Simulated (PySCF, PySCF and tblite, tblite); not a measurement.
# C6H8F2O: a path driven as ring inversion, and NMR exchange

Aim: the barrier and rate of ring inversion in C6H8F2O (`FC1=CC[C@@H](F)COC1`), and what it does to NMR lines.

Programs: PySCF 2.14.0 with density-fitted response routines of our own, and tblite 0.8.0. All values are computed, except where a source is named. Atoms count from 0 throughout.

### 1 The starting structure

17 atoms, charge 0, multiplicity 1; geometry from: force field or distance geometry start.

Bonds of the start (Å): C1–C2 1.35, C1–C8 1.49, C2–C3 1.49, C2–H9 1.07, C3–C4 1.52, C3–H10 1.11, C3–H11 1.10, C4–C6 1.52, C4–F5 1.36, C4–H12 1.09, C6–H13 1.10, C6–H14 1.09, C6–O7 1.42, C8–H15 1.11, C8–H16 1.10, F0–C1 1.36, O7–C8 1.42.

### 2 GFN2-xTB relaxation, start minimum

Job settings and geometry (Å):

```
{"job": {"xc": "GFN2-xTB", "basis": "xTB", "kind": "relax"}, "charge": 0, "multiplicity": 1}
F      1.904000     2.397300    -0.180000
C      1.030700     1.376600     0.009700
C      1.586500     0.145000     0.109800
C      0.844100    -1.130500     0.325700
C     -0.414700    -1.358000    -0.493600
F     -0.882800    -2.613200    -0.231900
C     -1.531500    -0.362700    -0.206800
O     -1.246700     0.944200    -0.697200
C     -0.413400     1.710100     0.157200
H      2.655400     0.073500     0.023300
H      0.612300    -1.244600     1.400200
H      1.529700    -1.966400     0.111900
H     -0.164500    -1.322900    -1.556800
H     -1.776100    -0.341300     0.862300
H     -2.441700    -0.702600    -0.711200
H     -0.749600     1.646700     1.211900
H     -0.548600     2.760800    -0.144600
```

Command:

```sh
> OMP_NUM_THREADS=1 python ens_run.py task.json out
```

One launch serves the whole session.

The log of the run:

```text
step      E/eV     max force
  0    -828.15629    2.350
  1    -828.20701    2.052
  2    -828.24003    0.324
  3    -828.25004    0.309
  4    -828.26424    0.239
  5    -828.26770    0.152
  6    -828.27139    0.154
  7    -828.27344    0.135
  8    -828.27489    0.080
  9    -828.27558    0.076
 10    -828.27617    0.063
 11    -828.27677    0.076
 12    -828.27737    0.062
 13    -828.27790    0.061
 14    -828.27839    0.074
 15    -828.27888    0.077
 16    -828.27944    0.066
 17    -828.28006    0.067
 18    -828.28070    0.071
 19    -828.28129    0.055
 20    -828.28179    0.052
 21    -828.28225    0.050
 22    -828.28268    0.049
 23    -828.28306    0.045
 24    -828.28332    0.033
 25    -828.28351    0.034
 26    -828.28366    0.034
 27    -828.28381    0.032
 28    -828.28394    0.033
 29    -828.28406    0.024
 30    -828.28417    0.020
 31    -828.28429    0.025
 32    -828.28443    0.026
 33    -828.28457    0.028
 34    -828.28468    0.025
 35    -828.28477    0.025
 36    -828.28483    0.019
 37    -828.28487    0.016
 38    -828.28490    0.012
 39    -828.28491    0.009
 40    -828.28493    0.008
 41    -828.28494    0.010
 42    -828.28494    0.007
 43    -828.28495    0.006
 44    -828.28495    0.005
 45    -828.28496    0.005
 46    -828.28496    0.005
 47    -828.28497    0.005
 48    -828.28497    0.007
 49    -828.28498    0.008
 50    -828.28499    0.007
 51    -828.28500    0.007
 52    -828.28501    0.008
 53    -828.28501    0.007
 54    -828.28502    0.006
 55    -828.28503    0.007
 56    -828.28504    0.007
 57    -828.28505    0.007
 58    -828.28506    0.009
 59    -828.28507    0.009
 60    -828.28509    0.010
 61    -828.28510    0.009
 62    -828.28512    0.011
 63    -828.28514    0.011
 64    -828.28517    0.011
 65    -828.28519    0.010
 66    -828.28521    0.012
 67    -828.28523    0.014
 68    -828.28526    0.013
 69    -828.28527    0.010
 70    -828.28528    0.005
 71    -828.28528    0.004
 72    -828.28528    0.004
 73    -828.28529    0.004
 74    -828.28529    0.003
```

The energy fell by 0.129 eV, and the atoms moved 0.08 Å (root mean square).

### 3 Relaxed scan, ring torsion 5 driven

Job settings and geometry (Å):

```
{"job": {"xc": "GFN2-xTB", "basis": "xTB", "coordinate": [["t", [6, 7, 8, 1], 1.0]], "kind": "drive"}, "charge": 0, "multiplicity": 1}
F      1.832165     2.390492    -0.244356
C      1.036376     1.320846     0.002353
C      1.594632     0.124006     0.092148
C      0.844335    -1.137884     0.382877
C     -0.381773    -1.317857    -0.511629
F     -0.853595    -2.606916    -0.341659
C     -1.537044    -0.359698    -0.191851
O     -1.305993     0.952414    -0.627930
C     -0.412456     1.699389     0.161941
H      2.662273     0.046358    -0.048481
H      0.518077    -1.151410     1.428419
H      1.500458    -1.995767     0.230553
H     -0.107777    -1.225612    -1.569985
H     -1.743443    -0.385090     0.888983
H     -2.427333    -0.700115    -0.728160
H     -0.692479     1.621666     1.226227
H     -0.533420     2.737207    -0.159362
```

The log of the run:

```text
point  coordinate     E/eV
  0     61.100     -828.26730
  1     47.600     -828.23517
  2     34.200     -828.19315
  3     20.600     -828.15412
  4      7.000     -828.12521
  5     -6.700     -828.11489
  6    -20.400     -828.12322
  7    -33.800     -828.13133
  8    -47.100     -828.12379
  9    -61.500     -828.12524
 10    -74.500     -828.25512
```

The highest point is number 5, 3.5 kcal/mol above the first.

### 4 Relaxed scan, ring torsion 2 driven

Job settings and geometry (Å):

```
{"job": {"xc": "GFN2-xTB", "basis": "xTB", "coordinate": [["t", [2, 3, 4, 6], 1.0]], "kind": "drive"}, "charge": 0, "multiplicity": 1}
F      1.767780     2.434207    -0.134979
C      1.012159     1.324669     0.061328
C      1.608671     0.151820     0.196929
C      0.873554    -1.141038     0.371578
C     -0.342216    -1.213949    -0.553244
F     -0.719643    -2.534058    -0.710572
C     -1.553176    -0.444979     0.005034
O     -1.208915     0.664925     0.790648
C     -0.455227     1.650245     0.132134
H      2.686823     0.114110     0.165949
H      0.543654    -1.258072     1.407424
H      1.535235    -1.973681     0.129607
H     -0.069518    -0.865316    -1.558082
H     -2.103284    -1.111443     0.674396
H     -2.215634    -0.146250    -0.821090
H     -0.568391     2.565927     0.723088
H     -0.850473     1.846050    -0.878274
```

The log of the run:

```text
point  coordinate     E/eV
  0    -67.500     -828.22324
  1    -53.800     -828.13780
  2    -39.700     -828.16167
  3    -25.800     -828.10066
  4    -11.900     -828.04795
  5      2.300     -828.02859
  6     16.300     -828.03575
  7     30.400     -828.06721
  8     44.000     -828.09565
  9     57.900     -828.13706
 10     71.300     -828.14602
```

The highest point is number 5, 4.5 kcal/mol above the first.

### 5 Nudged elastic band, leg 1

Job settings and geometry (Å):

```
{"job": {"xc": "GFN2-xTB", "basis": "xTB", "kind": "neb"}, "charge": 0, "multiplicity": 1}
F      1.832165     2.390492    -0.244356
C      1.036376     1.320846     0.002353
C      1.594632     0.124006     0.092148
C      0.844335    -1.137884     0.382877
C     -0.381773    -1.317857    -0.511629
F     -0.853595    -2.606916    -0.341659
C     -1.537044    -0.359698    -0.191851
O     -1.305993     0.952414    -0.627930
C     -0.412456     1.699389     0.161941
H      2.662273     0.046358    -0.048481
H      0.518077    -1.151410     1.428419
H      1.500458    -1.995767     0.230553
H     -0.107777    -1.225612    -1.569985
H     -1.743443    -0.385090     0.888983
H     -2.427333    -0.700115    -0.728160
H     -0.692479     1.621666     1.226227
H     -0.533420     2.737207    -0.159362
```

The log of the run:

```text
image   E - E0 / eV
  0       0.0000
  1       0.0128
  2       0.0413
  3       0.0938
  4       0.1542
  5       0.1690
  6       0.1495
```

The highest point is number 5, 3.9 kcal/mol above the first.

### 6 Saddle search, leg 1

Job settings and geometry (Å):

```
{"job": {"xc": "GFN2-xTB", "basis": "xTB", "kind": "saddle"}, "charge": 0, "multiplicity": 1}
F      1.580792     2.348705     0.760485
C      0.871665     1.267695     0.329391
C      1.454283     0.087271     0.462362
C      0.922469    -1.251047     0.074916
C     -0.448297    -1.192697    -0.586620
F     -0.907030    -2.487875    -0.738767
C     -1.454460    -0.398859     0.253018
O     -1.582779     0.938272    -0.152991
C     -0.414328     1.722267    -0.301410
H      2.429968     0.073456     0.929839
H      0.835671    -1.871188     0.974194
H      1.635964    -1.749279    -0.587628
H     -0.399704    -0.771167    -1.598102
H     -1.190755    -0.465690     1.318759
H     -2.451624    -0.825917     0.113235
H     -0.654314     2.702845     0.128097
H     -0.227522     1.873208    -1.378778
```

The log of the run:

```text
step      E/eV     max force
  0    -828.11629   0.0505
  1    -828.11562   0.1681
  2    -828.11637   0.0446
  3    -828.11636   0.0791
  4    -828.11645   0.0813
  5    -828.11659   0.0175
  6    -828.11659   0.0020
lowest wavenumbers (cm-1): -116.1 73.6 206.5 256.9 313.1 327.5
```

Point group C1; 1 imaginary mode, 116i cm⁻¹, carried by C8, O7, H16, H15. Steps downhill from it reached both ends.

### 7 Nudged elastic band, leg 2

Job settings and geometry (Å):

```
{"job": {"xc": "GFN2-xTB", "basis": "xTB", "kind": "neb"}, "charge": 0, "multiplicity": 1}
F      1.480178     2.333182     1.000526
C      0.866913     1.275961     0.409112
C      1.426315     0.083430     0.539067
C      0.927884    -1.207906    -0.023549
C     -0.489153    -1.148094    -0.593611
F     -0.953665    -2.446242    -0.702215
C     -1.446787    -0.362248     0.308258
O     -1.554720     1.000470    -0.028464
C     -0.359628     1.679324    -0.360378
H      2.334485     0.013590     1.121612
H      0.923723    -1.954803     0.777024
H      1.624613    -1.566531    -0.787593
H     -0.514450    -0.743404    -1.611946
H     -1.142086    -0.478448     1.358754
H     -2.457246    -0.764484     0.193445
H     -0.563308     2.735381    -0.161843
H     -0.153024     1.569246    -1.438312
```

The log of the run:

```text
image   E - E0 / eV
  0       0.0000
  1       0.0182
  2       0.0216
  3      -0.0481
  4      -0.1081
  5      -0.1264
  6      -0.1278
```

The highest point is number 2, 0.5 kcal/mol above the first.

### 8 Saddle search, leg 2

Job settings and geometry (Å):

```
{"job": {"xc": "GFN2-xTB", "basis": "xTB", "kind": "saddle"}, "charge": 0, "multiplicity": 1}
F      1.711702     2.407318     0.595228
C      0.979869     1.311209     0.269215
C      1.536011     0.122363     0.436109
C      0.913136    -1.198448     0.132141
C     -0.432263    -1.108459    -0.581007
F     -0.859501    -2.399900    -0.835084
C     -1.531074    -0.435087     0.240038
O     -1.436611     0.967840     0.406972
C     -0.396866     1.669324    -0.226822
H      2.535312     0.080929     0.844898
H      0.778063    -1.755605     1.065081
H      1.597801    -1.782466    -0.490845
H     -0.327693    -0.638808    -1.566153
H     -1.545284    -0.881441     1.242908
H     -2.494362    -0.654001    -0.241443
H     -0.582719     2.715642     0.032485
H     -0.445522     1.579590    -1.323721
```

The log of the run:

```text
step      E/eV     max force
  0    -828.11414   0.0431
  1    -828.10784   0.1341
  2    -828.11131   0.0435
  3    -828.10915   0.0498
  4    -828.10800   0.0453
  5    -828.10785   0.0383
  6    -828.10790   0.0000
lowest wavenumbers (cm-1): -102.3 119.9 184.3 253.9 306.7 323.2
```

Point group C1; 1 imaginary mode, 102i cm⁻¹, carried by O7, C6, H13, H14. Steps downhill from it reached both ends.

### 9 Nudged elastic band, leg 3

Job settings and geometry (Å):

```
{"job": {"xc": "GFN2-xTB", "basis": "xTB", "kind": "neb"}, "charge": 0, "multiplicity": 1}
F      1.767780     2.434207    -0.134979
C      1.012159     1.324669     0.061328
C      1.608671     0.151820     0.196929
C      0.873554    -1.141038     0.371578
C     -0.342216    -1.213949    -0.553244
F     -0.719643    -2.534058    -0.710572
C     -1.553176    -0.444979     0.005034
O     -1.208915     0.664925     0.790648
C     -0.455227     1.650245     0.132134
H      2.686823     0.114110     0.165949
H      0.543654    -1.258072     1.407424
H      1.535235    -1.973681     0.129607
H     -0.069518    -0.865316    -1.558082
H     -2.103284    -1.111443     0.674396
H     -2.215634    -0.146250    -0.821090
H     -0.568391     2.565927     0.723088
H     -0.850473     1.846050    -0.878274
```

The log of the run:

```text
image   E - E0 / eV
  0       0.0000
  1       0.0490
  2       0.0349
  3       0.1215
  4       0.2336
  5       0.1713
  6       0.1144
```

The highest point is number 4, 5.4 kcal/mol above the first.

### 10 Saddle search, leg 3

Job settings and geometry (Å):

```
{"job": {"xc": "GFN2-xTB", "basis": "xTB", "kind": "saddle"}, "charge": 0, "multiplicity": 1}
F      1.569757     2.523679     0.068392
C      0.846888     1.373096     0.176168
C      1.499199     0.234848     0.011198
C      1.032020    -1.183374     0.103445
C     -0.445336    -1.514143    -0.164868
F     -0.951609    -2.172386     0.941310
C     -1.379216    -0.338129    -0.474641
O     -1.443479     0.598020     0.570286
C     -0.594302     1.698206     0.427092
H      2.563668     0.327864    -0.164418
H      1.257868    -1.540211     1.114337
H      1.648202    -1.771324    -0.580081
H     -0.528404    -2.239571    -0.986166
H     -2.391246    -0.741403    -0.586615
H     -1.071840     0.127067    -1.419146
H     -0.675759     2.265885     1.360588
H     -0.936412     2.351872    -0.396881
```

The log of the run:

```text
step      E/eV     max force
  0    -828.02995   0.0213
  1    -828.02812   0.0920
  2    -828.02926   0.0253
  3    -828.02880   0.0282
  4    -828.02844   0.0294
  5    -828.02831   0.0395
  6    -828.02837   0.0000
lowest wavenumbers (cm-1): -80.2 85.5 220.3 242.8 286.0 336.4
```

Point group C1; 1 imaginary mode, 80i cm⁻¹, carried by F5, C3, F0, H11. Steps downhill from it reached both ends.

### 11 Shieldings, start: PBE0/pcSseg-1

Job settings and geometry (Å):

```
{"job": {"kind": "nmr", "xc": "PBE0", "basis": "pcSseg-1", "pop": false}, "charge": 0, "multiplicity": 1}
F      1.832165     2.390492    -0.244356
C      1.036376     1.320846     0.002353
C      1.594632     0.124006     0.092148
C      0.844335    -1.137884     0.382877
C     -0.381773    -1.317857    -0.511629
F     -0.853595    -2.606916    -0.341659
C     -1.537044    -0.359698    -0.191851
O     -1.305993     0.952414    -0.627930
C     -0.412456     1.699389     0.161941
H      2.662273     0.046358    -0.048481
H      0.518077    -1.151410     1.428419
H      1.500458    -1.995767     0.230553
H     -0.107777    -1.225612    -1.569985
H     -1.743443    -0.385090     0.888983
H     -2.427333    -0.700115    -0.728160
H     -0.692479     1.621666     1.226227
H     -0.533420     2.737207    -0.159362
```

The log of the run:

```text
coarse grid: 14736 points
cycle   1  E = -507.5414960805  dE =  1.347e+00  |g| = 7.783e-01  |ddm| = 3.696e+00
cycle   2  E = -507.4339451072  dE =  1.076e-01  |g| = 1.129e+00  |ddm| = 1.440e+00
cycle   3  E = -507.6436047417  dE = -2.097e-01  |g| = 9.022e-02  |ddm| = 9.066e-01
cycle   4  E = -507.6450881978  dE = -1.483e-03  |g| = 4.058e-02  |ddm| = 1.036e-01
cycle   5  E = -507.6454025901  dE = -3.144e-04  |g| = 1.192e-02  |ddm| = 3.830e-02
cycle   6  E = -507.6454261259  dE = -2.354e-05  |g| = 5.100e-03  |ddm| = 1.288e-02
cycle   7  E = -507.6454323105  dE = -6.185e-06  |g| = 6.278e-04  |ddm| = 4.472e-03
final grid: 144640 points
cycle   8  E = -507.7246691422  dE = -4.968e-05  |g| = 1.218e-02  |ddm| = 3.452e-02
cycle   9  E = -507.7246376976  dE =  3.144e-05  |g| = 1.824e-02  |ddm| = 2.056e-02
cycle  10  E = -507.7246978004  dE = -6.010e-05  |g| = 1.296e-03  |ddm| = 1.267e-02
cycle  11  E = -507.7246981314  dE = -3.311e-07  |g| = 2.878e-04  |ddm| = 1.399e-03
cycle  12  E = -507.7246981447  dE = -1.328e-08  |g| = 1.374e-04  |ddm| = 3.455e-04
cycle  13  E = -507.7246981488  dE = -4.033e-09  |g| = 4.590e-05  |ddm| = 1.406e-04
cycle  14  E = -507.7246981493  dE = -4.903e-10  |g| = 8.648e-06  |ddm| = 4.186e-05
converged SCF energy = -507.7246981493

GIAO shielding tensors (ppm)
atom      isotropic    diamagn.    paramagn.     s11        s22        s33       span
  0 F      261.099     474.098    -213.000    190.730    289.194    303.372    112.642
  1 C       10.818     254.359    -243.541    -97.393     58.299     71.549    168.942
  2 C       78.529     257.997    -179.469    -17.781     94.835    158.531    176.313
  3 C      152.685     249.269     -96.583    138.401    149.895    169.760     31.358
  4 C       96.267     245.682    -149.415     67.050     74.228    147.522     80.473
  5 F      381.033     470.790     -89.758    333.172    387.647    422.279     89.107
  6 C      104.640     246.059    -141.419     78.784     89.958    145.178     66.393
  7 O      287.731     395.645    -107.914    239.324    307.865    316.004     76.680
  8 C      112.820     244.981    -132.161     91.454     93.777    153.229     61.774
  9 H       26.007      30.169      -4.163     23.051     26.626     28.344      5.293
 10 H       29.258      30.634      -1.376     26.495     27.769     33.510      7.015
 11 H       29.013      29.793      -0.780     24.458     28.063     34.519     10.061
 12 H       27.215      30.559      -3.344     24.003     28.541     29.100      5.098
 13 H       28.354      30.302      -1.948     24.742     28.568     31.753      7.011
 14 H       27.046      28.600      -1.554     22.693     27.324     31.120      8.428
 15 H       27.549      29.076      -1.527     23.946     27.112     31.589      7.643
 16 H       27.227      27.616      -0.389     22.664     26.734     32.282      9.618
```

Wall time 27 s (1 thread of Arm Neoverse V1, shared host); peak memory 0.79 GiB.

This run: HOMO -7.35 eV, LUMO -0.11 eV; dipole 1.22 D.

### 12 Shieldings, saddle of leg 3: PBE0/pcSseg-1

Job settings and geometry (Å):

```
{"job": {"kind": "nmr", "xc": "PBE0", "basis": "pcSseg-1", "pop": false}, "charge": 0, "multiplicity": 1}
F      1.596885     2.520422     0.187354
C      0.855833     1.376095     0.214500
C      1.507764     0.236057     0.065499
C      1.039160    -1.184024     0.058186
C     -0.448147    -1.509571    -0.151387
F     -0.917517    -2.153814     0.979395
C     -1.400059    -0.345205    -0.451670
O     -1.445034     0.618811     0.567458
C     -0.595427     1.711301     0.379812
H      2.583088     0.324485    -0.032659
H      1.325339    -1.627367     1.018540
H      1.618706    -1.705004    -0.708152
H     -0.557071    -2.246810    -0.959641
H     -2.411126    -0.761212    -0.517570
H     -1.130889     0.100204    -1.417541
H     -0.712656     2.341614     1.267901
H     -0.908850     2.304018    -0.500027
```

The log of the run:

```text
coarse grid: 14736 points
cycle   1  E = -507.5284710320  dE =  1.357e+00  |g| = 7.991e-01  |ddm| = 3.736e+00
cycle   2  E = -507.4019665026  dE =  1.265e-01  |g| = 1.189e+00  |ddm| = 1.510e+00
cycle   3  E = -507.6373742414  dE = -2.354e-01  |g| = 9.215e-02  |ddm| = 9.730e-01
cycle   4  E = -507.6388032333  dE = -1.429e-03  |g| = 4.721e-02  |ddm| = 1.139e-01
cycle   5  E = -507.6392156464  dE = -4.124e-04  |g| = 1.318e-02  |ddm| = 4.459e-02
cycle   6  E = -507.6392467196  dE = -3.107e-05  |g| = 5.050e-03  |ddm| = 1.413e-02
cycle   7  E = -507.6392528126  dE = -6.093e-06  |g| = 4.919e-04  |ddm| = 4.564e-03
final grid: 144640 points
cycle   8  E = -507.7188912692  dE = -5.133e-05  |g| = 1.220e-02  |ddm| = 3.518e-02
cycle   9  E = -507.7188623097  dE =  2.896e-05  |g| = 1.789e-02  |ddm| = 2.015e-02
cycle  10  E = -507.7189201850  dE = -5.788e-05  |g| = 1.318e-03  |ddm| = 1.211e-02
cycle  11  E = -507.7189205230  dE = -3.380e-07  |g| = 2.496e-04  |ddm| = 1.413e-03
cycle  12  E = -507.7189205347  dE = -1.169e-08  |g| = 5.447e-05  |ddm| = 2.816e-04
cycle  13  E = -507.7189205352  dE = -4.810e-10  |g| = 2.655e-05  |ddm| = 6.793e-05
converged SCF energy = -507.7189205352

GIAO shielding tensors (ppm)
atom      isotropic    diamagn.    paramagn.     s11        s22        s33       span
  0 F      285.833     476.239    -190.406    210.984    312.594    333.920    122.936
  1 C       20.136     256.535    -236.400    -75.032     64.225     71.214    146.246
  2 C       76.443     256.076    -179.633    -12.633     96.497    145.465    158.099
  3 C      153.742     246.664     -92.922    130.165    159.180    171.881     41.715
  4 C       89.865     242.550    -152.684     61.539     80.892    127.165     65.626
  5 F      365.126     473.592    -108.467    280.419    373.165    441.792    161.373
  6 C      111.025     246.659    -135.633     86.721     98.358    147.997     61.276
  7 O      319.960     396.432     -76.472    306.294    319.463    334.121     27.827
  8 C      113.070     242.291    -129.220     88.394     92.572    158.245     69.851
  9 H       26.267      29.662      -3.395     22.773     27.117     28.911      6.138
 10 H       28.602      28.670      -0.068     24.481     27.735     33.589      9.109
 11 H       28.912      28.995      -0.083     24.013     28.322     34.401     10.388
 12 H       26.763      29.633      -2.870     23.885     26.480     29.923      6.038
 13 H       27.160      28.480      -1.319     22.361     26.296     32.823     10.463
 14 H       28.314      30.959      -2.645     25.471     27.381     32.091      6.619
 15 H       26.936      26.760       0.177     22.662     26.269     31.878      9.215
 16 H       27.225      27.847      -0.622     22.801     27.300     31.573      8.772
```

Run time: 26 s. Hardware: 1 thread of Arm Neoverse V1, shared host; peak memory 0.99 GiB.

This run: HOMO -7.25 eV, LUMO 0.43 eV; dipole 2.34 D.

[end of part 1 of 2]
